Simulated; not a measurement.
# ScGa3N2: from a guess to a relaxed structure

The task: take a trial cell of ScGa3N2 to zero force and stress, then test the end with a random kick.

Computed with an electronic-structure code (DFT PBE, scalar-relativistic, plane waves, PAW, unless a step's input says otherwise).

## (1) The system as given

Symmetry: P3m1, No. 156, trigonal system. The conventional cell has a = 3.996 Å, b = 3.996 Å, c = 7.958 Å, α = 90.00°, β = 90.00°, γ = 120.00°. Sc (site symmetry 3m) has 4 Ga at 2.32 to 2.36 Å as nearest neighbours. Ga (site symmetry 3m) has 1 N at 2.04 Å and 1 Sc at 2.32 Å as nearest neighbours. Ga (site symmetry 3m) is surrounded by 1 Ga at 2.12 Å and 3 Sc at 2.36 Å. Ga (site symmetry 3m) has 1 N at 1.72 Å as nearest neighbours. N (site symmetry 3m) has 1 Ga at 2.04 Å as nearest neighbours. N (site symmetry 3m) is surrounded by 1 Ga at 1.72 Å.

Structure file:

```
CELL_PARAMETERS angstrom
3.99637 0.00000 0.00000
-1.99819 3.46096 0.00000
0.00000 0.00000 7.95832
ATOMIC_POSITIONS crystal
Sc 0.66667 0.33333 0.65012
Ga 0.66667 0.33333 0.35840
Ga 0.00000 0.00000 0.58533
Ga 0.00000 0.00000 0.85185
N 0.66667 0.33333 0.10162
N 0.00000 0.00000 0.06807
```

A structure generator made this guess: random cell by space group and Wyckoff sites (P3m1, No. 156). Lengths come from tabulated atomic sizes and are only a guess.

## (2) A first look at the guess

Contents of input.yaml:

```yaml
crystal:
  lattice:
    - [3.99637268, 0.0, 0.0]
    - [-1.99818634, 3.46096027, 0.0]
    - [0.0, 0.0, 7.95831879]
  atoms:
    - { symbol: Sc, position: [0.66666667, 0.33333333, 0.65012431] }
    - { symbol: Ga, position: [0.66666667, 0.33333333, 0.35839618] }
    - { symbol: Ga, position: [0.0, 0.0, 0.58533287] }
    - { symbol: Ga, position: [0.0, 0.0, 0.85185389] }
    - { symbol: "N", position: [0.66666667, 0.33333333, 0.10161545] }
    - { symbol: "N", position: [0.0, 0.0, 0.06807004] }
basis:
  ecutwfc: 420
kpoints:
  mp_grid: { grid: [6, 6, 2] }
hamiltonian:
  xc: pbe
scf:
  occupations: { method: gaussian, width: 0.1 }
  lower_state_search: "off"
output:
  forces: true
  stress: true
  eigenvalues: true
```

Started as:

```sh
> dft run input.yaml --threads 1 --pin off --max-ram 2560MiB --backend cpu --events-out ev --progress --plain --runs-dir out
```

Log, cut to the lines that bear on the results:

```text
[...]
SCF converged after 9 iterations
Free energy (F): -14243.004186 eV
[...]
E sigma→0 (E₀):  -14242.993288 eV
Entropy (-TS):   -0.021796 eV (-3.633 meV/atom)
Fermi energy:    6.965643 eV
[...]
--- Forces (eV/Å), atoms counted from 1 ---
  atom   1  Sc     0.00000000     0.00000000     4.52747622
  atom   2  Ga    -0.00000000     0.00000000    -4.17900543
  atom   3  Ga    -0.00000000     0.00000000    -6.24489941
  atom   4  Ga     0.00000000    -0.00000000     1.66282313
  atom   5  N     -0.00000000    -0.00000000    -0.08819413
  atom   6  N      0.00000000     0.00000000     4.32133991
[...]
--- Stress (GPa, compression-positive) ---
        8.554686      -0.000000       0.000000
       -0.000000       8.554686      -0.000000
        0.000000      -0.000000      26.467962
  P = ⅓ Tr σ = 14.5258 GPa (145.258 kbar)
--- Band table (eV; the first three rows and the last of 14) ---
[...]
```

It took 3.7 s on 1 thread of Intel Xeon 6975P-C (Granite Rapids), shared host; peak memory 0.39 GiB.

From the probe: pressure 14.5 GPa, largest force 6.24 eV/Å, gap on this mesh none (metal). A guess like this is first relaxed loosely on the coarse mesh.

## (3) Spin check on a coarse mesh

input.yaml, as its differences from that of step 2:

```diff
@@ -10,4 +10,4 @@
     - { symbol: Ga, position: [0.0, 0.0, 0.85185389] }
-    - { symbol: "N", position: [0.66666667, 0.33333333, 0.10161545] }
-    - { symbol: "N", position: [0.0, 0.0, 0.06807004] }
+    - { symbol: "N", position: [0.66666667, 0.33333333, 0.10161545], spin: 1.0 }
+    - { symbol: "N", position: [0.0, 0.0, 0.06807004], spin: 1.0 }
 basis:
@@ -25 +25,4 @@
   eigenvalues: true
+  populations: true
+magnetization:
+  spin_polarized: true
```

Started as:

```sh
> dft run input.yaml --threads 1 --pin off --max-ram 2560MiB --backend cpu --events-out ev --progress --plain --runs-dir out
```

Log, cut to the lines that bear on the results:

```text
[...]
SCF converged after 37 iterations
Magnetization: 0.0009 μB (30.0005 up, 29.9995 down)
Absolute magnetization: 0.0019 μB (∫|ρ↑−ρ↓|, with the PAW one-centre terms)
Spin contamination: 0.0000 ħ² per cell (⟨S²⟩ above its minimum at these occupations)
[...]
        0.000000      -0.000000      26.467937
  P = ⅓ Tr σ = 14.5257 GPa (145.257 kbar)
--- Band table (eV; the first three rows and the last of 28) ---
[...]
--- Löwdin populations: 6 sites ---
  site symbol       q [e]    m [muB]
     0     Sc     10.5079    -0.0002
     1     Ga     12.6209     0.0000
     2     Ga     13.4225    -0.0001
     3     Ga     12.7147     0.0001
     4      N      5.2721     0.0013
     5      N      5.3112    -0.0003
  spilling = 0.002513 (of n_electrons = 60.000000)
```

Run time: 22 s. Hardware: 1 thread of Intel Xeon 6975P-C (Granite Rapids), shared host; peak memory 0.43 GiB.

By site:

```
atom  Löwdin electrons
 Sc1             10.51
 Ga2             12.62
 Ga3             13.42
 Ga4             12.71
  N5              5.27
  N6              5.31
```

The Löwdin counts miss 0.15 of the 60 electrons, which the atomic orbitals do not span, so they are no charges.

The same cell is solved with trial moments on N. The largest site moment that stays is 0.00 μB and the cell's total 0.00 μB. The workflow keeps spin only above 0.25 μB on a site, so the next run goes without spin.

## (4) Coarse relaxation

input.yaml, as its differences from that of step 3:

```diff
@@ -10,4 +10,4 @@
     - { symbol: Ga, position: [0.0, 0.0, 0.85185389] }
-    - { symbol: "N", position: [0.66666667, 0.33333333, 0.10161545], spin: 1.0 }
-    - { symbol: "N", position: [0.0, 0.0, 0.06807004], spin: 1.0 }
+    - { symbol: "N", position: [0.66666667, 0.33333333, 0.10161545] }
+    - { symbol: "N", position: [0.0, 0.0, 0.06807004] }
 basis:
@@ -25,4 +25,6 @@
   eigenvalues: true
-  populations: true
-magnetization:
-  spin_polarized: true
+relax:
+  adjacent_minimum: "off"
+  f_tol: 0.04
+  max_steps: 70
+  cell: { stress_tol: 0.4 }
```

Started as:

```sh
> dft run input.yaml --threads 1 --pin off --max-ram 2560MiB --backend cpu --events-out ev --progress --plain --runs-dir out
```

Log:

```text
Warning: RAYON_NUM_THREADS=1 ignored (pool sized by the plan → 1); use --threads N
Engine: dft, x86_64-unknown-linux-gnu
Pseudopotentials: kind: paw
Pseudopotential: Sc, paw, valence charge 11, recommended cutoff 420 eV (normal), Sc.paw
Pseudopotential: Ga, paw, valence charge 13, recommended cutoff 420 eV (normal), Ga.paw
Pseudopotential: N, paw, valence charge 5, recommended cutoff 420 eV (normal), N.paw
Functional definition: PBE
  parameter kappa = 0.804
  parameter beta = 0.06672455060314922
  exchange = pbe_x(kappa = kappa, mu = beta*pi^2/3)
  correlation = pbe_c(beta = beta)
Crystal: 6 atoms, lattice volume = 110.074 Å³
Basis set: ecut = 420 eV, 2163 PW (Γ), exchange–correlation on 54×54×108 points (8 copies of the dense FFT grid, shifted against one another)
Bands: 36, of which v1, the nominal top of the filled ones, is band 30 counted from 1 (29 counted from 0)
Symmetry: 6 space group operations
Space group: P3m1 (ITA 156), of the structure as read, at distance tolerance 4.8e-5 Å
k-points: 14 of 72 (time reversal used)
Non-local potential: Sc, projectors of the file, l = 0: 3, l = 1: 2, l = 2: 3, l = 3: 1
Non-local potential: Ga, projectors of the file, l = 0: 2, l = 1: 2, l = 2: 3, l = 3: 1
Non-local potential: N, projectors of the file, l = 0: 2, l = 1: 2, l = 2: 1
PAW form: soft (Blöchl's): semilocal exchange-correlation on the pseudo side does not see the compensation charge
PAW one-centre angular grid: Sc, 590 points (default); XC on 64 Gauss nodes
PAW one-centre angular grid: Ga, 590 points (default); XC on 64 Gauss nodes
PAW one-centre angular grid: N, 110 points (default); XC on 64 Gauss nodes
Initial density: superposition of atomic densities (neutral atoms: chi_scale 0, normalization atom), corrected by the library's trained network
Initial wavefunctions: pseudopotential atomic-orbital guess
Functional: x = pbe(κ = 0.804, μ = 0.2195149727645171), c = pbe(β = 0.06672455060314922)
SCF iter   1: F=—  HF=-14243.136500 eV  |F-HF|=—  |Δ(HF+E_count)|=         —  Δρ=1.92e-2  dr2=1.84e0  ethr=1.77e-3  ⟨swp⟩=5.7  Hψ=2124  notcnv=0
preconditioner: auto → LDOS  [metal: Δε(μ)=0.073 eV  Ē_g=14.094 eV  σ=0.100 eV  W_gap=0.38  n_scr=36 (ndim 8)  ℏωp=27.0 eV  f_vac=0.071  D(μ)=1.35/eV (n_scr^D=2)  β→1.0]
SCF iter   2: F=—  HF=-14243.458175 eV  |F-HF|=—  |Δ(HF+E_count)|=   3.22e-1  Δρ=4.46e-2  dr2=9.60e0  ethr=1.77e-3  ⟨swp⟩=2.7  Hψ=738  notcnv=0  defer=12  recentre
SCF iter   3: F=—  HF=-14243.024619 eV  |F-HF|=—  |Δ(HF+E_count)|=   4.34e-1  Δρ=7.97e-3  dr2=3.47e-1  ethr=1.77e-3  ⟨swp⟩=2.5  Hψ=691  notcnv=0  defer=7
SCF iter   4: F=—  HF=-14243.004461 eV  |F-HF|=—  |Δ(HF+E_count)|=   2.02e-2  Δρ=1.38e-3  dr2=2.69e-3  ethr=5.78e-4  ⟨swp⟩=1.3  Hψ=534  notcnv=0  defer=6
SCF iter   5: F=—  HF=-14243.004195 eV  |F-HF|=—  |Δ(HF+E_count)|=   2.66e-4  Δρ=3.60e-4  dr2=2.89e-4  ethr=4.48e-6  ⟨swp⟩=2.1  Hψ=650  notcnv=0  defer=6
SCF iter   6: F=—  HF=-14243.004209 eV  |F-HF|=—  |Δ(HF+E_count)|=   1.38e-5  Δρ=1.79e-4  dr2=4.35e-5  ethr=4.82e-7  ⟨swp⟩=2.0  Hψ=823  notcnv=0  defer=6
SCF iter   7: F=—  HF=-14243.004188 eV  |F-HF|=—  |Δ(HF+E_count)|=   2.08e-5  Δρ=8.51e-5  dr2=1.24e-5  ethr=7.26e-8  ⟨swp⟩=2.0  Hψ=896  notcnv=0  defer=7
SCF iter   8: F=—  HF=-14243.004186 eV  |F-HF|=—  |Δ(HF+E_count)|=   1.58e-6  Δρ=4.35e-5  dr2=8.34e-6  ethr=2.07e-8  ⟨swp⟩=2.0  Hψ=768  notcnv=0  defer=7
SCF iter   9: F=-14243.004186 eV  HF=-14243.004186 eV  |F-HF|=2.20e-8  |Δ(HF+E_count)|=   3.00e-7  Δρ=7.10e-6  dr2=5.94e-8  ethr=1.67e-10  ⟨swp⟩=6.3  Hψ=2099  notcnv=0
SCF 1 converged in 9 iterations: F = -14243.004186 eV  dr2 = 5.94e-8
relax step   1: F+E_penalty+E_count = -14243.00418598 eV  Δ(F+E_penalty+E_count) = +0.000e0 eV  max|allowed force component| = 6.245e0 eV/Å  Δτ_max = 0.0000 Å  P = +14.526 GPa  Ω = 110.074 Å³  (9 SCF iters, dr2 threshold 1.00e-7 eV, accepted)
[... from here on, the SCF cycles and remarks between the steps are left out ...]
relax step   2: F+E_penalty+E_count = -14245.18025854 eV  Δ(F+E_penalty+E_count) = -2.176e0 eV  max|allowed force component| = 3.543e0 eV/Å  Δτ_max = 0.1942 Å  P = +5.043 GPa  Ω = 112.699 Å³  energy of the carried Pulay correction = -3.192e-3 eV  (9 SCF iters, dr2 threshold 6.00e-7 eV, accepted)
relax step   3: F+E_penalty+E_count = -14246.29632027 eV  Δ(F+E_penalty+E_count) = -1.116e0 eV  max|allowed force component| = 2.132e0 eV/Å  Δτ_max = 0.1947 Å  P = +0.905 GPa  Ω = 111.183 Å³  energy of the carried Pulay correction = -1.357e-3 eV  (9 SCF iters, dr2 threshold 6.00e-7 eV, accepted)
relax step   4: F+E_penalty+E_count = -14247.24339560 eV  Δ(F+E_penalty+E_count) = -9.471e-1 eV  max|allowed force component| = 1.569e0 eV/Å  Δτ_max = 0.1978 Å  P = -0.055 GPa  Ω = 106.495 Å³  energy of the carried Pulay correction = +4.475e-3 eV  (9 SCF iters, dr2 threshold 6.00e-7 eV, accepted)
relax step   5: F+E_penalty+E_count = -14248.59035435 eV  Δ(F+E_penalty+E_count) = -1.347e0 eV  max|allowed force component| = 4.099e0 eV/Å  Δτ_max = 0.1949 Å  P = -0.613 GPa  Ω = 101.875 Å³  energy of the carried Pulay correction = +1.048e-2 eV  (10 SCF iters, dr2 threshold 6.00e-7 eV, accepted)
relax step   6: F+E_penalty+E_count = -14250.62879366 eV  Δ(F+E_penalty+E_count) = -2.038e0 eV  max|allowed force component| = 4.119e0 eV/Å  Δτ_max = 0.1948 Å  P = -1.188 GPa  Ω = 98.521 Å³  energy of the carried Pulay correction = +1.500e-2 eV  (8 SCF iters, dr2 threshold 6.00e-7 eV, accepted)
relax step   7: F+E_penalty+E_count = -14251.67061198 eV  Δ(F+E_penalty+E_count) = -1.042e0 eV  max|allowed force component| = 2.198e0 eV/Å  Δτ_max = 0.1959 Å  P = +5.561 GPa  Ω = 95.540 Å³  energy of the carried Pulay correction = +1.915e-2 eV  (9 SCF iters, dr2 threshold 6.00e-7 eV, accepted)
relax step   8: F+E_penalty+E_count = -14252.42537139 eV  Δ(F+E_penalty+E_count) = -7.548e-1 eV  max|allowed force component| = 1.478e0 eV/Å  Δτ_max = 0.1237 Å  P = +1.891 GPa  Ω = 93.510 Å³  energy of the carried Pulay correction = +2.204e-2 eV  (8 SCF iters, dr2 threshold 6.00e-7 eV, accepted)
relax step   9: F+E_penalty+E_count = -14253.04422943 eV  Δ(F+E_penalty+E_count) = -6.189e-1 eV  max|allowed force component| = 7.652e-1 eV/Å  Δτ_max = 0.1931 Å  P = +5.829 GPa  Ω = 88.640 Å³  energy of the carried Pulay correction = +2.922e-2 eV  (10 SCF iters, dr2 threshold 6.00e-7 eV, accepted)
relax step  10: F+E_penalty+E_count = -14253.44092475 eV  Δ(F+E_penalty+E_count) = -3.967e-1 eV  max|allowed force component| = 5.427e-1 eV/Å  Δτ_max = 0.0478 Å  P = +3.936 GPa  Ω = 87.935 Å³  energy of the carried Pulay correction = +3.029e-2 eV  (9 SCF iters, dr2 threshold 6.00e-7 eV, accepted)
relax step  11: F+E_penalty+E_count = -14253.72012608 eV  Δ(F+E_penalty+E_count) = -2.792e-1 eV  max|allowed force component| = 2.913e-1 eV/Å  Δτ_max = 0.0746 Å  P = +3.061 GPa  Ω = 87.726 Å³  energy of the carried Pulay correction = +3.061e-2 eV  (7 SCF iters, dr2 threshold 6.00e-7 eV, accepted)
relax step  12: F+E_penalty+E_count = -14253.83572695 eV  Δ(F+E_penalty+E_count) = -1.156e-1 eV  max|allowed force component| = 2.415e-1 eV/Å  Δτ_max = 0.0822 Å  P = +0.791 GPa  Ω = 89.485 Å³  energy of the carried Pulay correction = +2.795e-2 eV  (9 SCF iters, dr2 threshold 6.00e-7 eV, accepted)
relax step  13: F+E_penalty+E_count = -14253.86989081 eV  Δ(F+E_penalty+E_count) = -3.416e-2 eV  max|allowed force component| = 3.599e-1 eV/Å  Δτ_max = 0.0220 Å  P = +1.160 GPa  Ω = 89.025 Å³  energy of the carried Pulay correction = +2.864e-2 eV  (9 SCF iters, dr2 threshold 6.00e-7 eV, accepted)
relax step  14: F+E_penalty+E_count = -14254.00562195 eV  Δ(F+E_penalty+E_count) = -1.357e-1 eV  max|allowed force component| = 1.028e0 eV/Å  Δτ_max = 0.0931 Å  P = -0.209 GPa  Ω = 89.797 Å³  energy of the carried Pulay correction = +2.748e-2 eV  (8 SCF iters, dr2 threshold 6.00e-7 eV, accepted)
relax step  15: F+E_penalty+E_count = -14254.31218813 eV  Δ(F+E_penalty+E_count) = -3.066e-1 eV  max|allowed force component| = 1.233e0 eV/Å  Δτ_max = 0.1087 Å  P = +0.724 GPa  Ω = 88.465 Å³  energy of the carried Pulay correction = +2.949e-2 eV  (9 SCF iters, dr2 threshold 6.00e-7 eV, accepted)
relax step  16: F+E_penalty+E_count = -14254.02390158 eV  Δ(F+E_penalty+E_count) = +2.883e-1 eV  max|allowed force component| = 4.258e0 eV/Å  Δτ_max = 0.1894 Å  P = +1.061 GPa  Ω = 87.898 Å³  energy of the carried Pulay correction = +3.035e-2 eV  (12 SCF iters, dr2 threshold 6.00e-7 eV, rejected (line search))
relax step  17: F+E_penalty+E_count = -14254.41622753 eV  Δ(F+E_penalty+E_count) = -1.040e-1 eV  max|allowed force component| = 7.984e-1 eV/Å  Δτ_max = 0.0917 Å  P = -0.542 GPa  Ω = 89.799 Å³  energy of the carried Pulay correction = +2.748e-2 eV  (13 SCF iters, accepted)
relax step  18: F+E_penalty+E_count = -14254.45188385 eV  Δ(F+E_penalty+E_count) = -3.566e-2 eV  max|allowed force component| = 2.168e-1 eV/Å  Δτ_max = 0.0574 Å  P = -0.763 GPa  Ω = 89.480 Å³  energy of the carried Pulay correction = +2.796e-2 eV  (7 SCF iters, dr2 threshold 6.00e-7 eV, accepted)
relax step  19: F+E_penalty+E_count = -14254.45805404 eV  Δ(F+E_penalty+E_count) = -6.170e-3 eV  max|allowed force component| = 3.307e-2 eV/Å  Δτ_max = 0.0174 Å  P = +0.497 GPa  Ω = 88.627 Å³  energy of the carried Pulay correction = +2.924e-2 eV  (7 SCF iters, dr2 threshold 6.00e-7 eV, accepted)
relax step  20: F+E_penalty+E_count = -14254.45807884 eV  Δ(F+E_penalty+E_count) = -2.480e-5 eV  max|allowed force component| = 2.028e-2 eV/Å  Δτ_max = 0.0022 Å  P = +0.027 GPa  Ω = 88.994 Å³  energy of the carried Pulay correction = +2.869e-2 eV  (6 SCF iters, dr2 threshold 6.00e-7 eV, accepted)
relax step  21: F+E_penalty+E_count = -14254.56365234 eV  Δ(F+E_penalty+E_count) = -1.056e-1 eV  max|allowed force component| = 5.758e-2 eV/Å  Δτ_max = 0.0000 Å  P = +1.327 GPa  Ω = 88.994 Å³  stress off target by 3.99e0 GPa  SCF on the basis re-selected at this cell (its energy is not comparable with the rows above)  (7 SCF iters)
relax step  22: F+E_penalty+E_count = -14254.59174976 eV  Δ(F+E_penalty+E_count) = -2.810e-2 eV  max|allowed force component| = 1.484e-1 eV/Å  Δτ_max = 0.0215 Å  P = +0.389 GPa  Ω = 89.888 Å³  energy of the carried Pulay correction = -1.594e-3 eV  (10 SCF iters, dr2 threshold 6.00e-7 eV, accepted)
relax step  23: F+E_penalty+E_count = -14254.59721349 eV  Δ(F+E_penalty+E_count) = -5.464e-3 eV  max|allowed force component| = 2.032e-2 eV/Å  Δτ_max = 0.0221 Å  P = -0.134 GPa  Ω = 90.628 Å³  energy of the carried Pulay correction = -2.884e-3 eV  (9 SCF iters, dr2 threshold 6.00e-7 eV, accepted)
relax step  24: F+E_penalty+E_count = -14254.60154108 eV  Δ(F+E_penalty+E_count) = -4.328e-3 eV  max|allowed force component| = 2.188e-2 eV/Å  Δτ_max = 0.0000 Å  P = -0.080 GPa  Ω = 90.628 Å³  stress off target by 1.31e-1 GPa  SCF on the basis re-selected at this cell (its energy is not comparable with the rows above)  (7 SCF iters)
basis re-selected at this cell: Δ(F+E_penalty+E_count) = -4.328e-3 eV, ΔP = +0.055 GPa vs the last step (what re-selecting the basis moved, of the pressure what is left beyond the Pulay correction that the steps carried, after the strain that the cell walked since its last selection, with what the two solves' SCF thresholds leave and, on support functions, any second-order correction that the steps lacked; it is no measure of the basis error at this ecutwfc). This SCF's stress stands 1.31e-1 GPa from its target on what of the cell is left free (relax.cell.stress_tol is 4.00e-1 GPa) and its largest allowed force component is 2.19e-2 eV/Å (relax.f_tol is 4.00e-2 eV/Å): within both
SCF converged after 7 iterations
Free energy (F): -14254.601541 eV
Harris-Foulkes:  -14254.601541 eV  (|F-HF|=9.40e-10)
Internal energy: -14254.591428 eV  (E = F + TS)
E sigma→0 (E₀):  -14254.596485 eV
Entropy (-TS):   -0.010113 eV (-1.685 meV/atom)
Fermi energy:    10.397261 eV
--- Per-component energies (eV) ---
  E_band       = -235.021123
  E_kinetic    = 867.944166
  E_local      = -6993.859998  (includes V_loc(G=0)·N_el)
  E_nonlocal   = 1452.991273
  E_hartree    = 3143.832747
  E_xc         = -430.561798
  E_vxc        = -454.509785  (∫ρ·V_xc dr)
  E_paw        = -7180.766689  (= ΣΔE_a)
  E_vpaw       = -1395.251533  (= ΣTr[D̂ρ^β])
  E_aug_tail   = -0.000054  (compensation charges beyond the density's cutoff)
  E_ewald      = -5114.171075
  E_smearing   = -0.010113  (= −TS)
  E_closure    = -0.000000  (closes the sum)
  Σ components = -14254.601541   (vs F -14254.601541, Δ=0.00e0)
--- Forces (eV/Å), atoms counted from 1 ---
  atom   1  Sc    -0.00000000     0.00000000    -0.00466475
  atom   2  Ga     0.00000000     0.00000000     0.00777649
  atom   3  Ga    -0.00000000    -0.00000000    -0.01216509
  atom   4  Ga     0.00000000    -0.00000000    -0.02187761
  atom   5  N      0.00000000     0.00000000     0.01963733
  atom   6  N     -0.00000000    -0.00000000     0.01133121
  max |Σ_I F_I| component: 3.76e-5 eV/Å
--- Stress (GPa, compression-positive) ---
       -0.131104      -0.000000      -0.000000
       -0.000000      -0.131104      -0.000000
       -0.000000      -0.000000       0.022900
  P = ⅓ Tr σ = -0.0798 GPa (-0.798 kbar)
--- Band table (eV; the first three rows and the last of 14) ---
  k-point 0: bands = ["-39.1464", "-17.8426", "-17.6494", "-17.6494", "-6.5403", "-6.1042", "-4.8590", "-4.8590", "-4.7857", "-4.7857", "-4.7816", "-4.7558", "-4.7558", "-4.7463", "-4.7187", "-4.7187", "-4.6301", "-4.6301", "-4.5343", "-4.5343", "-3.8934", "1.0555", "3.7590", "5.4886", "7.8725", "7.8878", "7.8878", "8.3990", "8.3990", "9.2775", "11.8198", "11.8198", "11.9999", "12.7619", "13.4946", "13.4946"]
[... 3 lines left out ...]
--- Relaxed structure (22 steps of the walk, 21 accepted, 2 SCFs on fresh bases) ---
  F+E_penalty+E_count = -14254.60154108 eV   max|allowed force component| = 2.188e-2 eV/Å   (the final SCF, on the basis selected at the relaxed cell)
  cell:  # Å, volume = 90.6276 Å³
    - [3.228591663247738, 2.1413314469816394e-34, 4.205582553641931e-17]
    - [-1.614295831623869, 2.7960423988191945, -2.1027912768209663e-17]
    - [8.374936300962051e-17, -1.9188974196891383e-32, 10.03930552358984]
  atoms:
    - { symbol: Sc, position: [0.6666666666666667, 0.33333333333333337, 0.7289856563377852] }
    - { symbol: Ga, position: [0.6666666666666667, 0.33333333333333337, 0.2637318825664983] }
    - { symbol: Ga, position: [-6.6263468000303704e-18, -1.850371700815422e-17, 0.5000838736294552] }
    - { symbol: Ga, position: [6.091898697257457e-17, -1.8503717008154212e-17, 0.9957396844353849] }
    - { symbol: N, position: [0.6666666666666667, 0.33333333333333337, -0.0666036004367037] }
    - { symbol: N, position: [5.546530362961521e-17, -1.8503717008154237e-17, 0.1934552434675804] }
```

Run time: 81 s. Hardware: 1 thread of Intel Xeon 6975P-C (Granite Rapids), shared host; peak memory 0.42 GiB.

The steps of the relaxation:

```csv
step,energy from step 1 (eV/cell),largest force component (eV/Å),pressure (GPa),volume (Å³)
1,0.0000,6.2448,14.53,110.07
2,-2.1761,3.5434,5.04,112.70
3,-3.2921,2.1325,0.90,111.18
4,-4.2392,1.5688,-0.05,106.49
5,-5.5862,4.0988,-0.61,101.87
6,-7.6246,4.1192,-1.19,98.52
7,-8.6664,2.1981,5.56,95.54
8,-9.4212,1.4777,1.89,93.51
9,-10.0400,0.7652,5.83,88.64
10,-10.4367,0.5427,3.94,87.93
11,-10.7159,0.2913,3.06,87.73
12,-10.8315,0.2415,0.79,89.48
13,-10.8657,0.3599,1.16,89.02
14,-11.0014,1.0284,-0.21,89.80
15,-11.3080,1.2333,0.72,88.47
16,-11.0197,4.2581,1.06,87.90
17,-11.4120,0.7984,-0.54,89.80
18,-11.4477,0.2168,-0.76,89.48
19,-11.4539,0.0331,0.50,88.63
20,-11.4539,0.0203,0.03,88.99
21,-11.5595,0.0576,1.33,88.99
22,-11.5876,0.1484,0.39,89.89
23,-11.5930,0.0203,-0.13,90.63
24,-11.5974,0.0219,-0.08,90.63
```

Step 1 is the start. Steps 21, 24 each repeat the geometry before them on a plane-wave basis chosen anew, so the energy can jump there without any move. Step 16 was tried and not accepted.

|  | before | after | change |
| --- | --- | --- | --- |
| a (Å) | 3.996 | 3.229 | -19.2 % |
| b (Å) | 3.996 | 3.229 | -19.2 % |
| c (Å) | 7.958 | 10.039 | +26.1 % |
| volume (Å³/atom) | 18.35 | 15.10 | -17.7 % |
| shortest distance (Å) | 1.721 | 1.966 | +14.3 % |
| space group (0.01 Å) | P3m1 | P3m1 | same |

The run keeps the 6 symmetry operations of the start, so it could not have lowered the symmetry.

[end of part 1 of 4]
